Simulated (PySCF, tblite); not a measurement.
# RuNO3−: changes of charge

Aim: compute the changes of charge of RuNO3− (`[N]#[Ru-](=[O])(=[O])=[O]`).

Computed with tblite 0.8.0 and PySCF 2.14.0 and routines of our own; the level stands in each step. Atoms count from 0.

5 further runs of the same task are left out: 5 for a known fault of the program.

## Step 1: The starting structure

5 atoms, charge -1, multiplicity 1; geometry from: start built from the parent or by distance geometry.

## Step 2: Relaxing the molecule with GFN2-xTB

Job settings and geometry (Å):

```
{"job": {"kind": "relax", "xc": "GFN2-xTB", "basis": "xTB"}, "charge": -1, "multiplicity": 1}
Ru     0.034800     0.026800     0.007800
O     -0.019400    -0.041500     1.648300
O      1.583400    -0.029300    -0.581500
O     -0.823300     1.362400    -0.575900
N     -0.758200    -1.312600    -0.533000
```

Command:

```console
OMP_NUM_THREADS=1 python redox_run.py task.json out
```

This one command runs all jobs of the session in turn.

Log:

```text
step      E/eV     max force
  0    -499.66074    0.976
  1    -499.67616    0.213
  2    -499.67735    0.105
  3    -499.67802    0.126
  4    -499.67885    0.086
  5    -499.67906    0.041
  6    -499.67913    0.020
  7    -499.67914    0.008
```

Hardware: 1 thread of Intel Xeon Platinum 8488C, shared host.

Step by step:

| step | energy from step 0 (eV) | largest force (eV/Å) |
| --- | --- | --- |
| 0 | 0.0000 | 0.9760 |
| 1 | -0.0154 | 0.2127 |
| 2 | -0.0166 | 0.1048 |
| 3 | -0.0173 | 0.1263 |
| 4 | -0.0181 | 0.0860 |
| 5 | -0.0183 | 0.0414 |
| 6 | -0.0184 | 0.0202 |
| 7 | -0.0184 | 0.0082 |

Distances of close pairs at the start and the end, largest changes first:

| bond | before (Å) | after (Å) | change (Å) |
| --- | --- | --- | --- |
| Ru0–O3 | 1.691 | 1.661 | -0.030 |
| Ru0–O1 | 1.643 | 1.661 | +0.018 |
| Ru0–O2 | 1.658 | 1.661 | +0.003 |
| Ru0–N4 | 1.648 | 1.646 | -0.002 |

The end geometry stands in the next job.

## Step 3: Harmonic vibrations with GFN2-xTB

Job settings and geometry (Å):

```
{"job": {"kind": "ir", "xc": "GFN2-xTB", "basis": "xTB"}, "charge": -1, "multiplicity": 1}
Ru     0.022456     0.033580     0.006513
O     -0.013762    -0.036199     1.665301
O      1.573398    -0.029531    -0.583899
O     -0.811279     1.346632    -0.576331
N     -0.753570    -1.308767    -0.545954
```

Log:

```text
mode    cm-1     km/mol
  1     262.4     23.78
  2     262.8     23.74
  3     312.6     24.08
  4     334.5     22.74
  5     334.7     22.70
  6     697.9     47.46
  7     739.6    194.03
  8     740.2    193.94
  9    1031.7     42.20
ZPE 28.210  H(298)-E 44.536  G(298)-E -46.257 kJ/mol  S 304.52 J/(mol K)
```

Hardware: 1 thread of Intel Xeon Platinum 8488C, shared host.

The strongest bands and the atoms that carry them (share of the mass-weighted mode):

| cm⁻¹ | km/mol | atoms |
| --- | --- | --- |
| 262 | 23.8 | O2 53 %, O1 22 %, O3 14 %, Ru0 12 % |
| 263 | 23.7 | O3 45 %, O1 37 %, Ru0 12 % |
| 313 | 24.1 | O1 25 %, O3 25 %, O2 25 %, Ru0 23 % |
| 334 | 22.7 | N4 57 %, O1 19 %, O3 13 %, Ru0 11 % |
| 698 | 47.5 | O3 32 %, O2 32 %, O1 31 % |
| 740 | 194.0 | O3 56 %, Ru0 16 %, O1 15 %, O2 14 % |
| 740 | 193.9 | O1 42 %, O2 42 %, Ru0 16 % |
| 1032 | 42.2 | N4 87 %, Ru0 12 % |

## Step 4: Optimising the geometry at BP86-D3(BJ)/ma-def2-SVP

Job settings and geometry (Å):

```
{"job": {"xc": "BP86", "basis": "ma-def2-SVP", "d3": "d3bj", "grid": 1, "kind": "geom"}, "charge": -1, "multiplicity": 1}
Ru     0.022456     0.033580     0.006513
O     -0.013762    -0.036199     1.665301
O      1.573398    -0.029531    -0.583899
O     -0.811279     1.346632    -0.576331
N     -0.753570    -1.308767    -0.545954
```

Log:

```text
step   0  E = -375.30518868  max force = 0.089120
step   1  E = -375.32336396  max force = 0.030006
step   2  E = -375.32714641  max force = 0.007909
step   3  E = -375.32737239  max force = 0.001084
step   4  E = -375.32738141  max force = 0.000158
optimisation converged
```

It took 24 s on 1 thread of Intel Xeon Platinum 8488C, shared host.

The steps of the relaxation:

| step | energy from step 0 (eV) | largest force component (eV/Å) |
| --- | --- | --- |
| 0 | 0.0000 | 4.5827 |
| 1 | -0.4946 | 1.5430 |
| 2 | -0.5975 | 0.4067 |
| 3 | -0.6036 | 0.0557 |
| 4 | -0.6039 | 0.0081 |

Distances of close pairs at the start and the end, largest changes first:

| bond | before (Å) | after (Å) | change (Å) |
| --- | --- | --- | --- |
| Ru0–O1 | 1.661 | 1.748 | +0.087 |
| Ru0–O3 | 1.661 | 1.748 | +0.087 |
| Ru0–O2 | 1.661 | 1.747 | +0.086 |
| Ru0–N4 | 1.646 | 1.676 | +0.030 |

The next job starts from the end point, and lists it.

| at the end point | value |
| --- | --- |
| point group (found at 0.08 Å tolerance) | C3v |
| rotational constants (GHz, main isotopes) | 4.214, 4.211, 3.838 |

## Step 5: Single point (RuNO3−): B3LYP-D3(BJ)/ma-def2-SVP

Geometry: BP86-D3(BJ)/ma-def2-SVP.

Job settings and geometry (Å):

```
{"job": {"kind": "sp", "xc": "B3LYP", "basis": "ma-def2-SVP", "d3": "d3bj", "grid": 2}, "charge": -1, "multiplicity": 1}
Ru     0.003303     0.001854    -0.005850
O     -0.010388    -0.039849     1.741433
O      1.646213    -0.014246    -0.599478
O     -0.840632     1.417923    -0.586575
N     -0.782346    -1.361001    -0.584055
```

Log:

```text
coarse grid: 28752 points
cycle   1  E = -374.6208645938  dE = -8.934e+00  |g| = 1.588e+00  |ddm| = 3.980e+00
cycle   2  E = -365.7142860812  dE =  8.907e+00  |g| = 5.737e+00  |ddm| = 1.823e+01
cycle   3  E = -375.0262438793  dE = -9.312e+00  |g| = 8.197e-01  |ddm| = 1.810e+01
cycle   4  E = -374.5509488475  dE =  4.753e-01  |g| = 1.724e+00  |ddm| = 1.735e+00
cycle   5  E = -375.1297752390  dE = -5.788e-01  |g| = 3.620e-01  |ddm| = 1.246e+00
cycle   6  E = -375.1580764392  dE = -2.830e-02  |g| = 9.777e-02  |ddm| = 3.068e-01
cycle   7  E = -375.1600619934  dE = -1.986e-03  |g| = 2.764e-02  |ddm| = 6.985e-02
cycle   8  E = -375.1600555771  dE =  6.416e-06  |g| = 2.840e-02  |ddm| = 3.088e-02
cycle   9  E = -375.1602232091  dE = -1.676e-04  |g| = 2.098e-03  |ddm| = 1.965e-02
cycle  10  E = -375.1602238194  dE = -6.103e-07  |g| = 8.734e-04  |ddm| = 2.421e-03
final grid: 58840 points
cycle  11  E = -375.1601810234  dE =  4.861e-06  |g| = 4.879e-03  |ddm| = 4.060e-03
cycle  12  E = -375.1600342294  dE =  1.468e-04  |g| = 2.685e-02  |ddm| = 2.124e-02
cycle  13  E = -375.1601858192  dE = -1.516e-04  |g| = 1.160e-03  |ddm| = 1.793e-02
cycle  14  E = -375.1601860903  dE = -2.711e-07  |g| = 1.457e-04  |ddm| = 8.318e-04
cycle  15  E = -375.1601860948  dE = -4.437e-09  |g| = 5.119e-05  |ddm| = 1.394e-04
converged SCF energy = -375.1601860948
```

Run time: 2.5 s. Hardware: 1 thread of Intel Xeon Platinum 8488C, shared host.

## Step 6: Single point (RuNO₃ radical): B3LYP-D3(BJ)/ma-def2-SVP

Geometry: BP86-D3(BJ)/ma-def2-SVP, that of another charge or spin state.

Job settings and geometry (Å):

```
{"job": {"kind": "sp", "xc": "B3LYP", "basis": "ma-def2-SVP", "d3": "d3bj", "grid": 2}, "charge": 0, "multiplicity": 2}
Ru     0.003303     0.001854    -0.005850
O     -0.010388    -0.039849     1.741433
O      1.646213    -0.014246    -0.599478
O     -0.840632     1.417923    -0.586575
N     -0.782346    -1.361001    -0.584055
```

Log:

```text
final grid: 58840 points
cycle   1  E = -374.9723342204  dE =  6.126e-07  |g| = 1.791e-03  |ddm| = 2.317e-03
cycle   2  E = -374.9723066963  dE =  2.752e-05  |g| = 8.633e-03  |ddm| = 6.879e-03
cycle   3  E = -374.9723357591  dE = -2.906e-05  |g| = 6.014e-04  |ddm| = 5.711e-03
cycle   4  E = -374.9723359364  dE = -1.773e-07  |g| = 1.917e-04  |ddm| = 3.947e-04
cycle   5  E = -374.9723362274  dE = -2.909e-07  |g| = 3.318e-04  |ddm| = 1.416e-03
cycle   6  E = -374.9723368480  dE = -6.206e-07  |g| = 1.636e-04  |ddm| = 3.180e-03
cycle   7  E = -374.9723370563  dE = -2.084e-07  |g| = 2.579e-04  |ddm| = 1.570e-03
cycle   8  E = -374.9723372956  dE = -2.393e-07  |g| = 1.083e-04  |ddm| = 1.828e-03
cycle   9  E = -374.9723375573  dE = -2.617e-07  |g| = 7.784e-05  |ddm| = 2.780e-03
cycle  10  E = -374.9723376527  dE = -9.539e-08  |g| = 5.131e-05  |ddm| = 1.614e-03
cycle  11  E = -374.9723376992  dE = -4.652e-08  |g| = 4.425e-05  |ddm| = 1.209e-03
cycle  12  E = -374.9723377049  dE = -5.683e-09  |g| = 5.020e-05  |ddm| = 1.838e-04
converged SCF energy = -374.9723377049
```

Run time: 74 s. Hardware: 1 thread of Intel Xeon Platinum 8488C, shared host.

## Step 7: Optimising the geometry with GFN2-xTB

This step treats RuNO3 radical.

Job settings and geometry (Å):

```
{"job": {"kind": "relax", "xc": "GFN2-xTB", "basis": "xTB"}, "charge": 0, "multiplicity": 2}
Ru     0.019500    -0.004300    -0.011100
O     -0.021100    -0.031200     1.718400
O      1.663700    -0.021900    -0.596300
O     -0.843100     1.432500    -0.607200
N     -0.785600    -1.364800    -0.572700
```

Log:

```text
step      E/eV     max force
  0    -488.59688    3.072
  1    -488.96517    2.322
  2    -489.19290    1.856
  3    -489.26247    0.493
  4    -489.27021    0.236
  5    -489.27143    0.072
  6    -489.27177    0.085
  7    -489.27271    0.083
  8    -489.27287    0.035
  9    -489.27289    0.006
```

Relaxation path:

| step | energy from step 0 (eV) | largest force (eV/Å) |
| --- | --- | --- |
| 0 | 0.0000 | 3.0721 |
| 1 | -0.3683 | 2.3220 |
| 2 | -0.5960 | 1.8563 |
| 3 | -0.6656 | 0.4926 |
| 4 | -0.6733 | 0.2363 |
| 5 | -0.6746 | 0.0718 |
| 6 | -0.6749 | 0.0853 |
| 7 | -0.6758 | 0.0827 |
| 8 | -0.6760 | 0.0348 |
| 9 | -0.6760 | 0.0059 |

Close pairs (by a distance rule), those that changed most:

| bond | before (Å) | after (Å) | change (Å) |
| --- | --- | --- | --- |
| Ru0–O3 | 1.779 | 1.617 | -0.162 |
| Ru0–O2 | 1.745 | 1.617 | -0.129 |
| Ru0–O1 | 1.730 | 1.617 | -0.114 |
| Ru0–N4 | 1.678 | 1.689 | +0.011 |

The end geometry stands in the next job.

## Step 8: Harmonic vibrations with GFN2-xTB

Job settings and geometry (Å):

```
{"job": {"kind": "ir", "xc": "GFN2-xTB", "basis": "xTB"}, "charge": 0, "multiplicity": 2}
Ru     0.045260     0.068996     0.014521
O     -0.023084    -0.040029     1.626024
O      1.548695    -0.032823    -0.571054
O     -0.788092     1.320626    -0.579247
N     -0.749386    -1.306383    -0.559140
```

Log:

```text
mode    cm-1     km/mol
  1     229.9      5.45
  2     230.3      5.29
  3     247.7     38.68
  4     279.5     29.98
  5     279.5     29.89
  6     753.2     18.34
  7     809.7     96.36
  8     809.9     96.49
  9     834.0      2.02
ZPE 26.759  H(298)-E 43.832  G(298)-E -50.293 kJ/mol  S 315.70 J/(mol K)
```

Hardware: 1 thread of Intel Xeon Platinum 8488C, shared host.

The strongest bands and the atoms that carry them (share of the mass-weighted mode):

| cm⁻¹ | km/mol | atoms |
| --- | --- | --- |
| 230 | 5.5 | O1 39 %, O3 25 %, O2 20 %, N4 13 % |
| 230 | 5.3 | O2 36 %, O3 31 %, O1 17 %, N4 14 % |
| 248 | 38.7 | Ru0 26 %, O2 24 %, O3 24 %, O1 24 % |
| 280 | 30.0 | N4 41 %, Ru0 21 %, O1 14 %, O3 13 % |
| 280 | 29.9 | N4 41 %, Ru0 21 %, O2 14 %, O3 12 % |
| 753 | 18.3 | O1 33 %, O3 33 %, O2 32 % |
| 810 | 96.4 | O2 47 %, O3 38 %, Ru0 15 % |
| 810 | 96.5 | O1 56 %, O3 19 %, Ru0 15 %, O2 10 % |

## Step 9: Optimising the geometry at BP86-D3(BJ)/ma-def2-SVP

This step treats RuNO3 radical.

Job settings and geometry (Å):

```
{"job": {"xc": "BP86", "basis": "ma-def2-SVP", "d3": "d3bj", "grid": 1, "kind": "geom"}, "charge": 0, "multiplicity": 2}
Ru     0.045260     0.068996     0.014521
O     -0.023084    -0.040029     1.626024
O      1.548695    -0.032823    -0.571054
O     -0.788092     1.320626    -0.579247
N     -0.749386    -1.306383    -0.559140
```

Log:

```text
step   0  E = -375.11299300  max force = 0.123736
step   1  E = -375.14848966  max force = 0.015179
step   2  E = -375.14928429  max force = 0.003494
step   3  E = -375.14932675  max force = 0.000787
step   4  E = -375.14932731  max force = 0.000086
optimisation converged
```

Run time: 71 s. Hardware: 1 thread of Intel Xeon Platinum 8488C, shared host.

Relaxation path:

| step | energy from step 0 (eV) | largest force component (eV/Å) |
| --- | --- | --- |
| 0 | 0.0000 | 6.3628 |
| 1 | -0.9659 | 0.7805 |
| 2 | -0.9875 | 0.1797 |
| 3 | -0.9887 | 0.0405 |
| 4 | -0.9887 | 0.0044 |

Close pairs (by a distance rule), those that changed most:

| bond | before (Å) | after (Å) | change (Å) |
| --- | --- | --- | --- |
| Ru0–O1 | 1.617 | 1.735 | +0.118 |
| Ru0–O3 | 1.617 | 1.715 | +0.098 |
| Ru0–O2 | 1.617 | 1.714 | +0.098 |
| Ru0–N4 | 1.689 | 1.729 | +0.040 |

The final coordinates are the input of the step that follows.

| at the end point | value |
| --- | --- |
| point group (found at 0.08 Å tolerance) | Cs |
| rotational constants (GHz, main isotopes) | 4.367, 4.161, 3.862 |
| dipole moment (D) | 0.48 |
| ⟨S²⟩ | 0.772 |

## Step 10: Single point (RuNO3−): B3LYP-D3(BJ)/ma-def2-SVP

Geometry: BP86-D3(BJ)/ma-def2-SVP, that of another charge or spin state.

Job settings and geometry (Å):

```
{"job": {"kind": "sp", "xc": "B3LYP", "basis": "ma-def2-SVP", "d3": "d3bj", "grid": 2}, "charge": -1, "multiplicity": 1}
Ru     0.029300     0.042257    -0.005303
O     -0.039082    -0.070600     1.724243
O      1.629205     0.012920    -0.620595
O     -0.792654     1.412224    -0.629245
N     -0.791942    -1.383393    -0.535494
```

Log:

```text
coarse grid: 28752 points
cycle   1  E = -374.5606770778  dE = -8.857e+00  |g| = 1.656e+00  |ddm| = 3.979e+00
cycle   2  E = -365.0415202174  dE =  9.519e+00  |g| = 5.842e+00  |ddm| = 1.766e+01
cycle   3  E = -374.9866772275  dE = -9.945e+00  |g| = 9.305e-01  |ddm| = 1.749e+01
cycle   4  E = -374.2213953714  dE =  7.653e-01  |g| = 2.088e+00  |ddm| = 2.069e+00
cycle   5  E = -375.1163736498  dE = -8.950e-01  |g| = 4.091e-01  |ddm| = 1.551e+00
cycle   6  E = -375.1482595610  dE = -3.189e-02  |g| = 1.667e-01  |ddm| = 3.311e-01
cycle   7  E = -375.1467827999  dE =  1.477e-03  |g| = 1.905e-01  |ddm| = 1.733e-01
cycle   8  E = -375.1542260724  dE = -7.443e-03  |g| = 2.627e-02  |ddm| = 1.265e-01
cycle   9  E = -375.1543726695  dE = -1.466e-04  |g| = 3.238e-03  |ddm| = 1.887e-02
cycle  10  E = -375.1543740365  dE = -1.367e-06  |g| = 1.353e-03  |ddm| = 3.697e-03
final grid: 58840 points
cycle  11  E = -375.1543343945  dE =  1.388e-05  |g| = 8.242e-03  |ddm| = 6.556e-03
cycle  12  E = -375.1538208410  dE =  5.136e-04  |g| = 5.008e-02  |ddm| = 3.884e-02
cycle  13  E = -375.1543481456  dE = -5.273e-04  |g| = 1.668e-03  |ddm| = 3.339e-02
cycle  14  E = -375.1543487011  dE = -5.555e-07  |g| = 2.143e-04  |ddm| = 1.188e-03
cycle  15  E = -375.1543487090  dE = -7.921e-09  |g| = 9.802e-05  |ddm| = 1.746e-04
converged SCF energy = -375.1543487090
```

Wall time 2.5 s (1 thread of Intel Xeon Platinum 8488C, shared host).

## Step 11: Single point (RuNO₃ radical): B3LYP-D3(BJ)/ma-def2-SVP

Geometry: BP86-D3(BJ)/ma-def2-SVP.

Job settings and geometry (Å):

```
{"job": {"kind": "sp", "xc": "B3LYP", "basis": "ma-def2-SVP", "d3": "d3bj", "grid": 2}, "charge": 0, "multiplicity": 2}
Ru     0.029300     0.042257    -0.005303
O     -0.039082    -0.070600     1.724243
O      1.629205     0.012920    -0.620595
O     -0.792654     1.412224    -0.629245
N     -0.791942    -1.383393    -0.535494
```

Log:

```text
final grid: 58840 points
cycle   1  E = -374.9775947077  dE =  4.223e-08  |g| = 3.306e-04  |ddm| = 2.790e-04
cycle   2  E = -374.9775935165  dE =  1.191e-06  |g| = 1.711e-03  |ddm| = 1.368e-03
cycle   3  E = -374.9775947540  dE = -1.237e-06  |g| = 5.266e-05  |ddm| = 1.147e-03
cycle   4  E = -374.9775947552  dE = -1.227e-09  |g| = 1.559e-05  |ddm| = 4.645e-05
converged SCF energy = -374.9775947552
```

Wall time 83 s (1 thread of Intel Xeon Platinum 8488C, shared host).

[end of part 1 of 2]
